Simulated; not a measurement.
# NbAs: a scan of the volume, part 2 of 2

Aim, for NbAs: follow energy and moments against volume.

DFT PBEsol, scalar-relativistic, plane waves, PAW.

**7. V/V0 = 1.1, start: antiferromagnetic, doubled cell, propagation vector (0, 0, 1/2)**

The input, input.yaml:

```yaml
crystal:
  lattice:
    - [0.0, 2.9650781798, 2.9650781798]
    - [2.9650781798, 0.0, 2.9650781798]
    - [5.9301563596, 5.9301563596, 0.0]
  atoms:
    - { symbol: Nb, position: [1.0, 0.0, 0.0], spin: 1.0 }
    - { symbol: As, position: [0.25, 0.25, 0.125] }
    - { symbol: Nb, position: [1.0, 0.0, 0.5], spin: -1.0 }
    - { symbol: As, position: [0.25, 0.25, 0.625] }
basis:
  ecutwfc: 420
kpoints:
  mp_grid: { grid: [12, 12, 6] }
hamiltonian:
  xc: pbesol
scf:
  occupations: { method: gaussian, width: 0.1 }
  lower_state_search: "off"
output:
  forces: true
  stress: true
  eigenvalues: true
  populations: true
  write_density: true
  write_potential: true
  elf: true
  volumetric_format: npy
magnetization:
  spin_polarized: true
```

The run is started by

```console
$ dft run input.yaml --threads 1 --pin off --max-ram 2560MiB --backend cpu --events-out ev --progress --plain --runs-dir out
```

The log of the run, shortened:

```text
Warning: RAYON_NUM_THREADS=1 ignored (pool sized by the plan → 1); use --threads N
[...]
Pseudopotentials: kind: paw
Pseudopotential: Nb, paw, valence charge 13, recommended cutoff 420 eV (normal), Nb.paw
Pseudopotential: As, paw, valence charge 15, recommended cutoff 420 eV (normal), As.paw
Functional definition: PBEsol
[...]
Crystal: 4 atoms, lattice volume = 104.272 Å³
Basis set: ecut = 420 eV, 1973 PW (Γ), exchange–correlation on 60×60×120 points (8 copies of the dense FFT grid, shifted against one another)
Bands: 35, of which v1, the nominal top of the filled ones, is band 28 counted from 1 (27 counted from 0)
Symmetry: 6 space group operations
Space group: R3m (ITA 160), of the structure as read, at distance tolerance 4.7e-5 Å
Magnetic group: BNS 160.68 (UNI 1298), of the structure as read, at distance tolerance 4.7e-5 Å
k-points: 98 of 864 (time reversal used)
[...]
Free energy (F): -18615.290037 eV
[...]
E sigma→0 (E₀):  -18615.278961 eV
Entropy (-TS):   -0.022153 eV (-5.538 meV/atom)
Fermi energy:    9.573260 eV
[...]
--- Forces (eV/Å), atoms counted from 1 ---
  atom   1  Nb     0.02840700     0.02840700    -0.02840700
  atom   2  As    -0.02840802    -0.02840802     0.02840802
  atom   3  Nb     0.02840700     0.02840700    -0.02840700
  atom   4  As    -0.02840802    -0.02840802     0.02840802
[...]
--- Stress (GPa, compression-positive) ---
       -7.433342       0.084929      -0.084929
        0.084929      -7.433342      -0.084929
       -0.084929      -0.084929      -7.433342
  P = ⅓ Tr σ = -7.4333 GPa (-74.333 kbar)
--- Band table (eV; the first three rows and the last of 196) ---
[...]
--- Löwdin populations: 4 sites ---
  site symbol       q [e]    m [muB]
     0     Nb     12.6672     0.6978
     1     As     15.2409    -0.0359
     2     Nb     12.6672    -0.6978
     3     As     15.2409     0.0359
  spilling = 0.003283 (of n_electrons = 56.000000)
```

Wall time 76 s (1 thread of Oxide Virtual Turin-like (Zen 5), shared host); peak memory 0.68 GiB.

Per atom:

| atom | moment in the atom's sphere (μB) | Löwdin electrons |
| --- | --- | --- |
| Nb1 | 0.43 | 12.67 |
| As2 | -0.01 | 15.24 |
| Nb3 | -0.43 | 12.67 |
| As4 | 0.01 | 15.24 |

The Löwdin counts miss 0.18 of the 56 electrons, which the atomic orbitals do not span, so they are no charges.

Density in a lattice plane of the grid's cell (edges 4.19 and 8.39 Å, at 0.000 of the third edge), which holds Nb.

Ten even steps from ' ' (0.04 e/Å³) to '@' (5.00 e/Å³):
```
@@@@**..            ..++
::==--..                
                        
                        
                        
      ....              
        ....            
::..              ..--==
@@++..            ..**@@
%%@@++              ++@@
@@@@**..            ..++
::==--..                
                        
                        
                        
      ....              
        ....            
::..              ..--==
@@++..            ..**@@
%%@@++              ++@@
```
Columns run along the first of these edges and rows up along the second, over one cell in 12 and 20 even steps from the bottom left corner. Atoms in the plane (fractional): Nb at (0.00, 0.00), Nb at (1.00, 0.50).

ELF in the same plane.

Ten even steps from '0' (0.05) to '9' (0.78):
```
889612442149
787410121103
223211111111
566665421124
788888742124
588878862002
258878872122
735888873489
884478873598
078326762387
889612442149
787410121103
223211111111
566665421124
788888742124
588878862002
258878872122
735888873489
884478873598
078326762387
```
Columns run along the first of these edges and rows up along the second, over one cell in 12 and 20 even steps from the bottom left corner. Atoms in the plane (fractional): Nb at (0.00, 0.00), Nb at (1.00, 0.50).

Both are smooth fields of the valence electrons: close to the nuclei they are not physical.

Spin density (up less down) in a lattice plane of the grid's cell (edges 4.19 and 8.39 Å, at 0.000 of the third edge), which holds Nb.

Values in e/Å³, 12 rows by 6 columns:
```
 0.09  0.08  0.02  0.00  0.00  0.02
 0.01  0.02  0.01  0.00  0.00  0.00
 0.00  0.00  0.00  0.00  0.00  0.00
-0.02  0.00  0.00  0.00 -0.02 -0.02
-0.08 -0.03  0.00  0.00 -0.02 -0.08
-0.11 -0.06 -0.01  0.00 -0.01 -0.06
-0.09 -0.08 -0.02  0.00  0.00 -0.02
-0.01 -0.02 -0.01  0.00  0.00  0.00
 0.00  0.00  0.00  0.00  0.00  0.00
 0.02  0.00  0.00  0.00  0.02  0.02
 0.08  0.03  0.00  0.00  0.02  0.08
 0.11  0.06  0.01  0.00  0.01  0.06
```
Columns run along the first of these edges and rows up along the second, over one cell in 6 and 12 even steps from the bottom left corner. Atoms in the plane (fractional): Nb at (0.00, 0.00), Nb at (1.00, 0.50).

Maxima of ELF outside the ion cores: 0.71 on the As–Nb line, 0.9 Å from As; 0.68 beside As, off the lines to its neighbours, 1.2 Å from As.

This run gives -4653.8197 eV/atom at zero smearing, pressure -7.43 GPa, largest force 0.049 eV/Å and no gap on the mesh. Site moments in spheres: Nb +0.43, Nb -0.43 μB; cell moment 0.00 μB.

**8. V/V0 = 1.18, start: antiferromagnetic, doubled cell, propagation vector (0, 0, 1/2)**

input.yaml, as its differences from that of step 7:

```diff
@@ -2,5 +2,5 @@
   lattice:
-    - [0.0, 2.9650781798, 2.9650781798]
-    - [2.9650781798, 0.0, 2.9650781798]
-    - [5.9301563596, 5.9301563596, 0.0]
+    - [0.0, 3.0352834662, 3.0352834662]
+    - [3.0352834662, 0.0, 3.0352834662]
+    - [6.0705669324, 6.0705669324, 0.0]
   atoms:
@@ -24,6 +24,2 @@
   populations: true
-  write_density: true
-  write_potential: true
-  elf: true
-  volumetric_format: npy
 magnetization:
```

The run is started by

```console
$ dft run input.yaml --threads 1 --pin off --max-ram 2560MiB --backend cpu --events-out ev --progress --plain --runs-dir out
```

The log of the run, shortened:

```text
Warning: RAYON_NUM_THREADS=1 ignored (pool sized by the plan → 1); use --threads N
[...]
[... 4 set-up lines as earlier in the session ...]
[...]
Crystal: 4 atoms, lattice volume = 111.856 Å³
Basis set: ecut = 420 eV, 2171 PW (Γ), exchange–correlation on 60×60×120 points (8 copies of the dense FFT grid, shifted against one another)
Bands: 35, of which v1, the nominal top of the filled ones, is band 28 counted from 1 (27 counted from 0)
[... 1 set-up line as earlier in the session ...]
Space group: R3m (ITA 160), of the structure as read, at distance tolerance 4.8e-5 Å
Magnetic group: BNS 160.68 (UNI 1298), of the structure as read, at distance tolerance 4.8e-5 Å
k-points: 98 of 864 (time reversal used)
[...]
Free energy (F): -18614.845665 eV
[...]
E sigma→0 (E₀):  -18614.833989 eV
Entropy (-TS):   -0.023350 eV (-5.838 meV/atom)
Fermi energy:    8.639297 eV
[...]
--- Forces (eV/Å), atoms counted from 1 ---
  atom   1  Nb     0.04051741     0.04051741    -0.04051741
  atom   2  As    -0.04051661    -0.04051661     0.04051661
  atom   3  Nb     0.04051741     0.04051741    -0.04051741
  atom   4  As    -0.04051661    -0.04051661     0.04051661
[...]
--- Stress (GPa, compression-positive) ---
      -11.060056       0.111208      -0.111208
        0.111208     -11.060056      -0.111208
       -0.111208      -0.111208     -11.060056
  P = ⅓ Tr σ = -11.0601 GPa (-110.601 kbar)
--- Band table (eV; the first three rows and the last of 196) ---
[...]
--- Löwdin populations: 4 sites ---
  site symbol       q [e]    m [muB]
     0     Nb     12.6166     0.9283
     1     As     15.2918    -0.0522
     2     Nb     12.6166    -0.9283
     3     As     15.2918     0.0522
  spilling = 0.003274 (of n_electrons = 56.000000)
```

Wall time 35 s (1 thread of Oxide Virtual Turin-like (Zen 5), shared host); peak memory 0.69 GiB.

This run gives -4653.7085 eV/atom at zero smearing, pressure -11.06 GPa, largest force 0.070 eV/Å and no gap on the mesh. Site moments in spheres: Nb +0.59, Nb -0.59 μB; cell moment 0.00 μB.

**9. What the volume changes**

The cell is scaled evenly at fixed fractional positions; V0 is the volume of the base cell. Start: antiferromagnetic, doubled cell, propagation vector (0, 0, 1/2). Site moments are spin moments in atom-centred spheres that scale with the neighbour distance.

| V/V0 | energy above the lowest (meV/atom) | pressure (GPa) | cell moment (μB) | site moments (μB) |
| --- | --- | --- | --- | --- |
| 0.80 | 438 | 35.8 | 0.00 | none over 0.05 |
| 0.86 | 190 | 20.9 | 0.00 | none over 0.05 |
| 0.92 | 55.5 | 10.1 | 0.00 | none over 0.05 |
| 0.96 | 13.2 | 4.5 | 0.00 | none over 0.05 |
| 1.00 | 0.00 | 0.1 | 0.00 | Nb +0.19, Nb -0.19 |
| 1.04 | 10.0 | -3.4 | 0.00 | Nb +0.30, Nb -0.30 |
| 1.10 | 59.1 | -7.4 | 0.00 | Nb +0.43, Nb -0.43 |
| 1.18 | 170 | -11.1 | 0.00 | Nb +0.59, Nb -0.59 |

**10. Summary of results**

What follows sums up all 2 parts.

```
                                                                             quantity        value
lowest point, start “antiferromagnetic, doubled cell, propagation vector (0, 0, 1/2)”  V/V0 = 1.00
```

In words: For the start “antiferromagnetic, doubled cell, propagation vector (0, 0, 1/2)” the lowest point lies at V/V0 = 1.00. The pressure passes through zero near V/V0 = 1.001, about 23.73 Å³/atom. The moments vanish at V/V0 = 0.96 and below and stand from 1.00 up, reaching 0.59 μB: expansion narrows the bands and favours magnetism.
